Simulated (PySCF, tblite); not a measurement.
# C₆H₄N₂: protonation

Aim: compute the protonation of C₆H₄N₂ (`N#Cc1cccnc1`).

Programs: tblite 0.8.0 and PySCF 2.14.0, with routines of our own; each step states its level. All values are computed. Atoms count from 0.

## 1. The starting structure

12 atoms, charge 0, multiplicity 1; geometry from: start built from the parent or by distance geometry.

## 2. Relaxing the molecule with GFN2-xTB

What the job is given:

```
{"job": {"kind": "relax", "xc": "GFN2-xTB", "basis": "xTB"}, "charge": 0, "multiplicity": 1}
N      3.522600     0.388600    -0.063100
C      2.331300     0.229500    -0.048100
C      0.935600     0.001100    -0.006900
C      0.037500     1.106500    -0.001000
C     -1.309700     0.772800     0.043200
C     -1.765000    -0.534200     0.006800
N     -0.880500    -1.561500    -0.024300
C      0.464200    -1.281900    -0.021000
H      0.412800     2.111100     0.031000
H     -2.009700     1.604700     0.060300
H     -2.833000    -0.675100     0.020400
H      1.096200    -2.163100    -0.049300
```

Run with:

```
$ OMP_NUM_THREADS=1 python redox_run.py task.json out
```

One launch serves the whole session: the jobs run in the order shown.

Standard output:

```text
step      E/eV     max force
  0    -561.99735    5.908
  1    -561.26392   22.002
  2    -562.28986    2.712
  3    -562.35058    1.141
  4    -562.37980    0.525
  5    -562.39518    0.727
  6    -562.40316    0.432
  7    -562.40689    0.156
  8    -562.40908    0.180
  9    -562.41087    0.237
 10    -562.41160    0.118
 11    -562.41180    0.040
 12    -562.41187    0.049
 13    -562.41194    0.052
 14    -562.41199    0.028
 15    -562.41201    0.007
```

Relaxation path: (the energy doesn't fall at every step)

| step | energy from step 0 (eV) | largest force (eV/Å) |
| --- | --- | --- |
| 0 | 0.0000 | 5.9080 |
| 1 | 0.7334 | 22.0020 |
| 2 | -0.2925 | 2.7123 |
| 3 | -0.3532 | 1.1412 |
| 4 | -0.3825 | 0.5251 |
| 5 | -0.3978 | 0.7273 |
| 6 | -0.4058 | 0.4317 |
| 7 | -0.4095 | 0.1560 |
| 8 | -0.4117 | 0.1804 |
| 9 | -0.4135 | 0.2370 |
| 10 | -0.4143 | 0.1182 |
| 11 | -0.4144 | 0.0398 |
| 12 | -0.4145 | 0.0488 |
| 13 | -0.4146 | 0.0520 |
| 14 | -0.4146 | 0.0281 |
| 15 | -0.4147 | 0.0071 |

Close pairs (by a distance rule), those that changed most:

| bond | before (Å) | after (Å) | change (Å) |
| --- | --- | --- | --- |
| N6–C7 | 1.373 | 1.316 | -0.058 |
| N0–C1 | 1.202 | 1.146 | -0.056 |
| C5–N6 | 1.356 | 1.323 | -0.033 |
| C2–C7 | 1.367 | 1.400 | +0.033 |
| C2–C3 | 1.424 | 1.396 | -0.028 |
| C4–H9 | 1.087 | 1.079 | -0.009 |
| C3–H8 | 1.073 | 1.081 | +0.008 |
| C3–C4 | 1.389 | 1.383 | -0.006 |

The end geometry stands in the next job.

## 3. Harmonic vibrations with GFN2-xTB

What the job is given:

```
{"job": {"kind": "ir", "xc": "GFN2-xTB", "basis": "xTB"}, "charge": 0, "multiplicity": 1}
N      3.471043     0.383604    -0.063147
C      2.337096     0.218726    -0.041458
C      0.940150     0.010447    -0.017619
C      0.051513     1.086834     0.015481
C     -1.304928     0.818583     0.032426
C     -1.718439    -0.507345     0.011810
N     -0.880510    -1.530405    -0.016922
C      0.412436    -1.285714    -0.028720
H      0.426033     2.100320     0.027051
H     -2.027168     1.619114     0.060452
H     -2.768758    -0.766305     0.018024
H      1.063928    -2.149231    -0.049432
```

Standard output:

```text
mode    cm-1     km/mol
  1     128.0      5.93
  2     146.4      8.31
  3     311.2      2.49
  4     363.9      7.04
  5     454.5      0.09
  6     531.2      1.23
  7     546.9      3.38
  8     604.4      7.15
  9     680.3     14.60
 10     784.1      6.81
 11     788.8      5.77
 12     896.3      0.13
 13     919.5      0.58
 14     926.3      0.01
 15    1005.3     10.38
 16    1090.0      2.83
 17    1134.8      2.00
 18    1193.1      4.50
 19    1233.8      6.37
 20    1259.0      0.20
 21    1272.3      2.80
 22    1395.6      2.59
 23    1440.7      4.59
 24    1552.1     44.26
 25    1567.1     47.88
 26    2376.1    197.07
 27    3066.6     14.03
 28    3068.0     16.31
 29    3081.6     12.59
 30    3102.1     27.52
ZPE 220.830  H(298)-E 239.931  G(298)-E 140.746 kJ/mol  S 332.67 J/(mol K)
```

Which atoms move in the most intense modes:

| cm⁻¹ | km/mol | atoms |
| --- | --- | --- |
| 680 | 14.6 | N6 18 %, C4 14 %, C2 13 %, H10 11 % |
| 1552 | 44.3 | C5 34 %, C2 18 %, C4 13 %, C7 11 % |
| 1567 | 47.9 | C3 29 %, C4 20 %, C7 20 %, N6 16 % |
| 2376 | 197.1 | C1 60 %, N0 39 % |
| 3067 | 14.0 | H10 82 % |
| 3068 | 16.3 | H11 83 % |
| 3082 | 12.6 | H8 86 % |
| 3102 | 27.5 | H9 84 % |

## 4. Relaxing the molecule at PBE0-D3(BJ)/def2-SVP

Settings changed since step 3:

```diff
@@ -1,2 +1,2 @@
-{"job": {"kind": "ir", "xc": "GFN2-xTB", "basis": "xTB"}, "charge": 0, "multiplicity": 1}
+{"job": {"xc": "PBE0", "basis": "def2-SVP", "d3": "d3bj", "grid": 1, "kind": "geom"}, "charge": 0, "multiplicity": 1}
 N      3.471043     0.383604    -0.063147
```

Standard output:

```text
step   0  E = -339.88568419  max force = 0.033598
step   1  E = -339.88719365  max force = 0.001449
step   2  E = -339.88720082  max force = 0.000133
optimisation converged
```

It took 21 s on 1 thread of Arm Neoverse V1, shared host; peak memory 0.5 GiB.

Relaxation path:

| step | energy from step 0 (eV) | largest force component (eV/Å) |
| --- | --- | --- |
| 0 | 0.0000 | 1.7277 |
| 1 | -0.0411 | 0.0745 |
| 2 | -0.0413 | 0.0068 |

Close pairs (by a distance rule), those that changed most:

| bond | before (Å) | after (Å) | change (Å) |
| --- | --- | --- | --- |
| C1–C2 | 1.413 | 1.430 | +0.018 |
| C5–H10 | 1.082 | 1.096 | +0.014 |
| C7–H11 | 1.082 | 1.095 | +0.013 |
| N0–C1 | 1.146 | 1.159 | +0.013 |
| C4–H9 | 1.079 | 1.091 | +0.013 |
| C3–H8 | 1.081 | 1.092 | +0.011 |
| N6–C7 | 1.316 | 1.324 | +0.009 |
| C5–N6 | 1.323 | 1.331 | +0.008 |

The end geometry stands in the next job.

| at the end point | value |
| --- | --- |
| point group (found at 0.08 Å tolerance) | Cs |
| rotational constants (GHz, main isotopes) | 5.850, 1.571, 1.239 |
| dipole moment (D) | 3.81 |

## 5. Harmonic vibrations (C₆H₄N₂): PBE0-D3(BJ)/def2-SVP

What the job is given:

```
{"job": {"xc": "PBE0", "basis": "def2-SVP", "d3": "d3bj", "grid": 2, "kind": "hessian"}, "charge": 0, "multiplicity": 1}
N      3.502301     0.382334    -0.064353
C      2.354808     0.218597    -0.044386
C      0.939989     0.010604    -0.020949
C      0.047454     1.090126     0.011693
C     -1.313872     0.817845     0.031901
C     -1.728019    -0.514928     0.018597
N     -0.886276    -1.545363    -0.011834
C      0.413689    -1.292568    -0.030982
H      0.424297     2.114693     0.020698
H     -2.047867     1.625242     0.057385
H     -2.796130    -0.759293     0.033337
H      1.092779    -2.151579    -0.055976
```

Standard output:

```text
coarse grid: 11120 points
cycle   1  E = -339.7911980765  dE =  1.349e+00  |g| = 4.506e-01  |ddm| = 4.301e+00
cycle   2  E = -339.6135213011  dE =  1.777e-01  |g| = 9.992e-01  |ddm| = 1.365e+00
cycle   3  E = -339.8416845958  dE = -2.282e-01  |g| = 8.879e-02  |ddm| = 8.932e-01
cycle   4  E = -339.8430792512  dE = -1.395e-03  |g| = 5.088e-02  |ddm| = 1.303e-01
cycle   5  E = -339.8436529264  dE = -5.737e-04  |g| = 1.129e-02  |ddm| = 4.864e-02
cycle   6  E = -339.8436795991  dE = -2.667e-05  |g| = 3.433e-03  |ddm| = 1.507e-02
cycle   7  E = -339.8436821236  dE = -2.524e-06  |g| = 1.363e-03  |ddm| = 6.013e-03
final grid: 110720 points
cycle   8  E = -339.8872359869  dE = -2.318e-05  |g| = 5.176e-03  |ddm| = 3.835e-02
cycle   9  E = -339.8872345152  dE =  1.472e-06  |g| = 5.776e-03  |ddm| = 1.315e-02
cycle  10  E = -339.8872429724  dE = -8.457e-06  |g| = 1.370e-03  |ddm| = 7.628e-03
cycle  11  E = -339.8872434641  dE = -4.917e-07  |g| = 3.219e-04  |ddm| = 1.743e-03
cycle  12  E = -339.8872434842  dE = -2.007e-08  |g| = 1.494e-04  |ddm| = 4.155e-04
cycle  13  E = -339.8872434887  dE = -4.444e-09  |g| = 5.598e-05  |ddm| = 1.601e-04
cycle  14  E = -339.8872434894  dE = -7.055e-10  |g| = 1.510e-05  |ddm| = 6.911e-05
cycle  15  E = -339.8872434894  dE = -4.934e-11  |g| = 4.561e-06  |ddm| = 2.237e-05
converged SCF energy = -339.8872434894

mode    cm-1
  1     149.2
  2     164.7
  3     366.4
  4     414.8
  5     480.7
  6     567.8
  7     593.9
  8     638.0
  9     727.1
 10     803.1
 11     835.0
 12     961.3
 13     991.7
 14    1024.9
 15    1039.5
 16    1079.5
 17    1140.4
 18    1231.9
 19    1253.0
 20    1335.7
 21    1365.2
 22    1468.7
 23    1522.1
 24    1645.7
 25    1683.0
 26    2396.8
 27    3188.9
 28    3196.5
 29    3228.1
 30    3241.5
ZPE 231.685  H(298)-E 249.811  G(298)-E 152.381 kJ/mol  S 326.78 J/(mol K)
```

Wall time 5.6 min (1 thread of Arm Neoverse V1, shared host); peak memory 1.9 GiB.

Zero-point energy 231.69 kJ/mol (xTB gave 220.83).

## 6. Single point (C₆H₄N₂): wB97X-D3(BJ)/def2-TZVP

Geometry: PBE0-D3(BJ)/def2-SVP.

Settings changed since step 5:

```diff
@@ -1,2 +1,2 @@
-{"job": {"xc": "PBE0", "basis": "def2-SVP", "d3": "d3bj", "grid": 2, "kind": "hessian"}, "charge": 0, "multiplicity": 1}
+{"job": {"kind": "sp", "xc": "wB97X", "basis": "def2-TZVP", "d3": "d3bj", "grid": 2}, "charge": 0, "multiplicity": 1}
 N      3.502301     0.382334    -0.064353
```

Standard output:

```text
coarse grid: 11120 points
cycle   1  E = -340.7095776808  dE =  1.769e+00  |g| = 5.900e-01  |ddm| = 3.151e+00
cycle   2  E = -340.6500607048  dE =  5.952e-02  |g| = 8.679e-01  |ddm| = 1.469e+00
cycle   3  E = -340.8034471061  dE = -1.534e-01  |g| = 6.492e-02  |ddm| = 8.416e-01
cycle   4  E = -340.8042559380  dE = -8.088e-04  |g| = 4.438e-02  |ddm| = 1.201e-01
cycle   5  E = -340.8046833720  dE = -4.274e-04  |g| = 1.013e-02  |ddm| = 6.406e-02
cycle   6  E = -340.8047075793  dE = -2.421e-05  |g| = 3.657e-03  |ddm| = 2.172e-02
cycle   7  E = -340.8047114520  dE = -3.873e-06  |g| = 1.180e-03  |ddm| = 1.092e-02
final grid: 110720 points
cycle   8  E = -340.7789861369  dE = -5.005e-05  |g| = 2.391e-03  |ddm| = 9.752e-02
cycle   9  E = -340.7789870283  dE = -8.914e-07  |g| = 1.612e-03  |ddm| = 6.835e-03
cycle  10  E = -340.7789875612  dE = -5.329e-07  |g| = 6.630e-04  |ddm| = 1.806e-03
cycle  11  E = -340.7789876477  dE = -8.650e-08  |g| = 3.010e-04  |ddm| = 7.375e-04
cycle  12  E = -340.7789876665  dE = -1.875e-08  |g| = 6.156e-05  |ddm| = 3.498e-04
cycle  13  E = -340.7789876675  dE = -1.075e-09  |g| = 2.788e-05  |ddm| = 8.575e-05
converged SCF energy = -340.7789876675
```

Wall time 23 s (1 thread of Arm Neoverse V1, shared host); peak memory 1.1 GiB.

## 7. Optimising the geometry with GFN2-xTB

This step treats C₆H₅N₂+, `N#Cc1ccc[nH+]c1`.

What the job is given:

```
{"job": {"kind": "relax", "xc": "GFN2-xTB", "basis": "xTB"}, "charge": 1, "multiplicity": 1}
N      3.518500     0.376200    -0.069600
C      2.344100     0.227300    -0.067400
C      0.957400     0.003000    -0.017800
C      0.045000     1.104700    -0.008900
C     -1.317100     0.814000     0.043200
C     -1.739000    -0.516700     0.009800
N     -0.885900    -1.539500    -0.022800
C      0.425100    -1.283600    -0.026000
H      0.433300     2.107900     0.019500
H     -2.057200     1.622600     0.062700
H     -2.803000    -0.763300     0.026500
H      1.084300    -2.158300    -0.056100
H     -0.896900    -1.982700    -0.937700
```

Standard output:

```text
step      E/eV     max force
  0    -563.02508    5.008
  1    -562.57122   18.230
  2    -563.39627    2.083
  3    -563.54578    1.901
  4    -563.87703    2.923
  5    -564.00334    1.528
  6    -564.19131    0.791
  7    -564.24909    0.863
  8    -564.30460    0.628
  9    -564.33710    1.098
 10    -564.37170    0.558
 11    -564.40082    0.459
 12    -564.43051    0.414
 13    -564.45172    0.341
 14    -564.47501    0.385
 15    -564.48680    0.295
 16    -564.49533    0.251
 17    -564.50273    0.242
 18    -564.50975    0.197
 19    -564.51361    0.113
 20    -564.51514    0.084
 21    -564.51597    0.080
 22    -564.51693    0.075
 23    -564.51791    0.104
 24    -564.51886    0.099
 25    -564.51978    0.081
 26    -564.52061    0.069
 27    -564.52119    0.055
 28    -564.52156    0.059
 29    -564.52184    0.052
 30    -564.52207    0.035
 31    -564.52219    0.021
 32    -564.52225    0.018
 33    -564.52228    0.015
 34    -564.52232    0.020
 35    -564.52235    0.016
 36    -564.52236    0.010
 37    -564.52237    0.008
```

Along the way: (not every step is listed) (the energy doesn't fall at every step)

| step | energy from step 0 (eV) | largest force (eV/Å) |
| --- | --- | --- |
| 0 | 0.0000 | 5.0084 |
| 1 | 0.4539 | 18.2296 |
| 2 | -0.3712 | 2.0830 |
| 3 | -0.5207 | 1.9012 |
| 4 | -0.8519 | 2.9230 |
| 5 | -0.9783 | 1.5282 |
| 6 | -1.1662 | 0.7909 |
| 7 | -1.2240 | 0.8629 |
| 8 | -1.2795 | 0.6277 |
| 10 | -1.3466 | 0.5576 |
| 12 | -1.4054 | 0.4142 |
| 14 | -1.4499 | 0.3846 |
| 16 | -1.4702 | 0.2506 |
| 18 | -1.4847 | 0.1971 |
| 20 | -1.4901 | 0.0838 |
| 22 | -1.4918 | 0.0755 |
| 24 | -1.4938 | 0.0994 |
| 26 | -1.4955 | 0.0692 |
| 28 | -1.4965 | 0.0588 |
| 30 | -1.4970 | 0.0347 |
| 32 | -1.4972 | 0.0178 |
| 33 | -1.4972 | 0.0154 |
| 34 | -1.4972 | 0.0202 |
| 35 | -1.4973 | 0.0157 |
| 36 | -1.4973 | 0.0097 |
| 37 | -1.4973 | 0.0078 |

Close pairs (by a distance rule), those that changed most:

| bond | before (Å) | after (Å) | change (Å) |
| --- | --- | --- | --- |
| N0–C1 | 1.184 | 1.142 | -0.042 |
| C2–C3 | 1.430 | 1.401 | -0.030 |
| C1–C2 | 1.406 | 1.425 | +0.019 |
| C4–H9 | 1.096 | 1.079 | -0.017 |
| C7–H11 | 1.096 | 1.082 | -0.014 |
| C4–C5 | 1.396 | 1.383 | -0.014 |
| C5–H10 | 1.092 | 1.080 | -0.012 |
| C3–C4 | 1.394 | 1.388 | -0.006 |

The final coordinates are the input of the step that follows.

## 8. Infrared spectrum with GFN2-xTB

What the job is given:

```
{"job": {"kind": "ir", "xc": "GFN2-xTB", "basis": "xTB"}, "charge": 1, "multiplicity": 1}
N      3.501870     0.443939     0.004694
C      2.375516     0.258987    -0.020364
C      0.968931     0.035349    -0.053007
C      0.067537     1.101373     0.061177
C     -1.295168     0.839246     0.022463
C     -1.732082    -0.464336    -0.126208
N     -0.843645    -1.458760    -0.230966
C      0.474367    -1.255660    -0.200204
H      0.437717     2.109782     0.178929
H     -2.012359     1.640722     0.107460
H     -2.781932    -0.717388    -0.161171
H      1.133713    -2.108333    -0.289053
H     -1.185859    -2.413253    -0.338407
```

Standard output:

```text
mode    cm-1     km/mol
  1     130.1      2.00
  2     150.0      5.11
  3     332.9      0.23
  4     348.6      1.80
  5     448.0      0.18
  6     528.4      1.46
  7     546.6     19.32
  8     596.2      0.20
  9     651.7     36.37
 10     771.4    103.24
 11     773.6      0.42
 12     850.2      9.61
 13     882.0      0.14
 14     918.4      1.25
 15     941.9      0.10
 16     999.1      1.18
 17    1072.0      7.02
 18    1112.6      7.68
 19    1171.7      0.51
 20    1204.8      2.41
 21    1230.1      0.57
 22    1260.5      6.35
 23    1330.5     11.16
 24    1394.1      6.57
 25    1452.5     34.04
 26    1542.3     15.14
 27    1563.2     19.11
 28    2389.2     21.36
 29    3084.9     19.22
 30    3092.6     13.94
 31    3095.4     15.94
 32    3114.6     22.19
 33    3308.1    133.67
ZPE 252.939  H(298)-E 272.302  G(298)-E 172.697 kJ/mol  S 334.08 J/(mol K)
```

The strongest bands and the atoms that carry them (share of the mass-weighted mode):

| cm⁻¹ | km/mol | atoms |
| --- | --- | --- |
| 547 | 19.3 | C1 38 %, C2 23 % |
| 652 | 36.4 | N6 17 %, C2 15 %, H11 12 %, H10 11 % |
| 771 | 103.2 | H12 30 %, C2 17 %, H10 14 %, H9 12 % |
| 1452 | 34.0 | C2 20 %, C7 13 %, C4 13 %, N6 11 % |
| 2389 | 21.4 | C1 60 %, N0 40 % |
| 3085 | 19.2 | H11 92 % |
| 3115 | 22.2 | H9 83 % |
| 3308 | 133.7 | H12 93 % |

## 9. Relaxing the molecule at PBE0-D3(BJ)/def2-SVP

This step treats C6H5N2+, `N#Cc1ccc[nH+]c1`.

Settings changed since step 8:

```diff
@@ -1,2 +1,2 @@
-{"job": {"kind": "ir", "xc": "GFN2-xTB", "basis": "xTB"}, "charge": 1, "multiplicity": 1}
+{"job": {"xc": "PBE0", "basis": "def2-SVP", "d3": "d3bj", "grid": 1, "kind": "geom"}, "charge": 1, "multiplicity": 1}
 N      3.501870     0.443939     0.004694
```

Standard output:

```text
step   0  E = -340.23603489  max force = 0.040293
step   1  E = -340.23740557  max force = 0.002145
step   2  E = -340.23742033  max force = 0.000220
optimisation converged
```

Wall time 24 s (1 thread of Arm Neoverse V1, shared host); peak memory 0.54 GiB.

The steps of the relaxation:

| step | energy from step 0 (eV) | largest force component (eV/Å) |
| --- | --- | --- |
| 0 | 0.0000 | 2.0720 |
| 1 | -0.0373 | 0.1103 |
| 2 | -0.0377 | 0.0113 |

Distances of close pairs at the start and the end, largest changes first:

| bond | before (Å) | after (Å) | change (Å) |
| --- | --- | --- | --- |
| N0–C1 | 1.142 | 1.158 | +0.016 |
| C4–H9 | 1.079 | 1.091 | +0.012 |
| C3–H8 | 1.081 | 1.093 | +0.012 |
| C5–H10 | 1.080 | 1.092 | +0.011 |
| C7–H11 | 1.082 | 1.092 | +0.010 |
| C5–N6 | 1.338 | 1.345 | +0.008 |
| N6–C7 | 1.334 | 1.341 | +0.007 |
| C2–C3 | 1.401 | 1.406 | +0.005 |

The next job starts from the end point, and lists it.

| at the end point | value |
| --- | --- |
| point group (found at 0.08 Å tolerance) | Cs |
| rotational constants (GHz, main isotopes) | 5.680, 1.538, 1.210 |

## 10. Harmonic vibrations (C₆H₅N₂+, N#Cc1ccc[nH+]c1): PBE0-D3(BJ)/def2-SVP

What the job is given:

```
{"job": {"xc": "PBE0", "basis": "def2-SVP", "d3": "d3bj", "grid": 2, "kind": "hessian"}, "charge": 1, "multiplicity": 1}
N      3.532121     0.439541     0.009805
C      2.389190     0.258054    -0.017920
C      0.977231     0.037953    -0.052100
C      0.063608     1.101867     0.050300
C     -1.305328     0.845781     0.012712
C     -1.745125    -0.458941    -0.124943
N     -0.841823    -1.451559    -0.219838
C      0.484341    -1.257121    -0.189546
H      0.435955     2.123429     0.159345
H     -2.033387     1.654927     0.090829
H     -2.798970    -0.741762    -0.162677
H      1.128601    -2.134364    -0.275696
H     -1.183238    -2.408694    -0.321624
```

Standard output:

```text
coarse grid: 11744 points
cycle   1  E = -340.1110158481  dE =  1.724e+00  |g| = 5.141e-01  |ddm| = 4.314e+00
cycle   2  E = -339.8375306236  dE =  2.735e-01  |g| = 1.176e+00  |ddm| = 1.732e+00
cycle   3  E = -340.1921170784  dE = -3.546e-01  |g| = 1.008e-01  |ddm| = 1.157e+00
cycle   4  E = -340.1925268946  dE = -4.098e-04  |g| = 9.971e-02  |ddm| = 2.040e-01
cycle   5  E = -340.1949359700  dE = -2.409e-03  |g| = 1.385e-02  |ddm| = 9.122e-02
cycle   6  E = -340.1949803995  dE = -4.443e-05  |g| = 4.598e-03  |ddm| = 1.794e-02
cycle   7  E = -340.1949860148  dE = -5.615e-06  |g| = 9.593e-04  |ddm| = 6.072e-03
final grid: 116096 points
cycle   8  E = -340.2374456394  dE = -2.593e-05  |g| = 6.004e-03  |ddm| = 3.873e-02
cycle   9  E = -340.2374436783  dE =  1.961e-06  |g| = 6.880e-03  |ddm| = 1.399e-02
cycle  10  E = -340.2374545698  dE = -1.089e-05  |g| = 1.525e-03  |ddm| = 7.820e-03
cycle  11  E = -340.2374551471  dE = -5.772e-07  |g| = 4.163e-04  |ddm| = 1.725e-03
cycle  12  E = -340.2374551809  dE = -3.385e-08  |g| = 1.885e-04  |ddm| = 5.103e-04
cycle  13  E = -340.2374551886  dE = -7.725e-09  |g| = 4.674e-05  |ddm| = 1.811e-04
cycle  14  E = -340.2374551891  dE = -4.680e-10  |g| = 1.714e-05  |ddm| = 5.827e-05
cycle  15  E = -340.2374551892  dE = -7.628e-11  |g| = 4.835e-06  |ddm| = 2.281e-05
converged SCF energy = -340.2374551892

mode    cm-1
  1     146.3
  2     159.8
  3     371.4
  4     399.5
  5     476.0
  6     553.5
  7     576.7
  8     639.6
  9     687.4
 10     797.9
 11     807.2
 12     871.2
 13     961.9
 14    1002.9
 15    1042.5
 16    1046.3
 17    1076.4
 18    1134.4
 19    1206.4
 20    1260.8
 21    1305.0
 22    1358.8
 23    1406.9
 24    1500.3
 25    1593.5
 26    1670.6
 27    1711.3
 28    2416.4
 29    3239.1
 30    3253.0
 31    3257.3
 32    3262.8
 33    3571.7
ZPE 267.752  H(298)-E 286.226  G(298)-E 188.141 kJ/mol  S 328.98 J/(mol K)
```

Run time: 7.7 min. Hardware: 1 thread of Arm Neoverse V1, shared host; peak memory 2 GiB.

Zero-point energy 267.75 kJ/mol (xTB gave 252.94).

## 11. Single point (C₆H₅N₂+, N#Cc1ccc[nH+]c1): wB97X-D3(BJ)/def2-TZVP

Geometry: PBE0-D3(BJ)/def2-SVP.

Settings changed since step 10:

```diff
@@ -1,2 +1,2 @@
-{"job": {"xc": "PBE0", "basis": "def2-SVP", "d3": "d3bj", "grid": 2, "kind": "hessian"}, "charge": 1, "multiplicity": 1}
+{"job": {"kind": "sp", "xc": "wB97X", "basis": "def2-TZVP", "d3": "d3bj", "grid": 2}, "charge": 1, "multiplicity": 1}
 N      3.532121     0.439541     0.009805
```

Standard output:

```text
coarse grid: 11744 points
cycle   1  E = -341.0101330509  dE =  2.210e+00  |g| = 6.761e-01  |ddm| = 3.152e+00
cycle   2  E = -340.9590274606  dE =  5.111e-02  |g| = 9.515e-01  |ddm| = 1.510e+00
cycle   3  E = -341.1519329432  dE = -1.929e-01  |g| = 1.008e-01  |ddm| = 9.789e-01
cycle   4  E = -341.1535345219  dE = -1.602e-03  |g| = 6.918e-02  |ddm| = 1.234e-01
cycle   5  E = -341.1545844880  dE = -1.050e-03  |g| = 1.429e-02  |ddm| = 6.544e-02
cycle   6  E = -341.1546334410  dE = -4.895e-05  |g| = 4.631e-03  |ddm| = 2.427e-02
cycle   7  E = -341.1546396408  dE = -6.200e-06  |g| = 1.028e-03  |ddm| = 1.076e-02
final grid: 116096 points
cycle   8  E = -341.1278287853  dE = -5.402e-05  |g| = 2.669e-03  |ddm| = 9.973e-02
cycle   9  E = -341.1278298021  dE = -1.017e-06  |g| = 2.072e-03  |ddm| = 6.743e-03
cycle  10  E = -341.1278305897  dE = -7.876e-07  |g| = 5.526e-04  |ddm| = 1.681e-03
cycle  11  E = -341.1278306521  dE = -6.236e-08  |g| = 3.304e-04  |ddm| = 5.810e-04
cycle  12  E = -341.1278306743  dE = -2.217e-08  |g| = 8.985e-05  |ddm| = 3.597e-04
cycle  13  E = -341.1278306764  dE = -2.130e-09  |g| = 2.907e-05  |ddm| = 9.938e-05
converged SCF energy = -341.1278306764
```

It took 20 s on 1 thread of Arm Neoverse V1, shared host; peak memory 1.1 GiB.

(Part 1 of 3 ends here.)
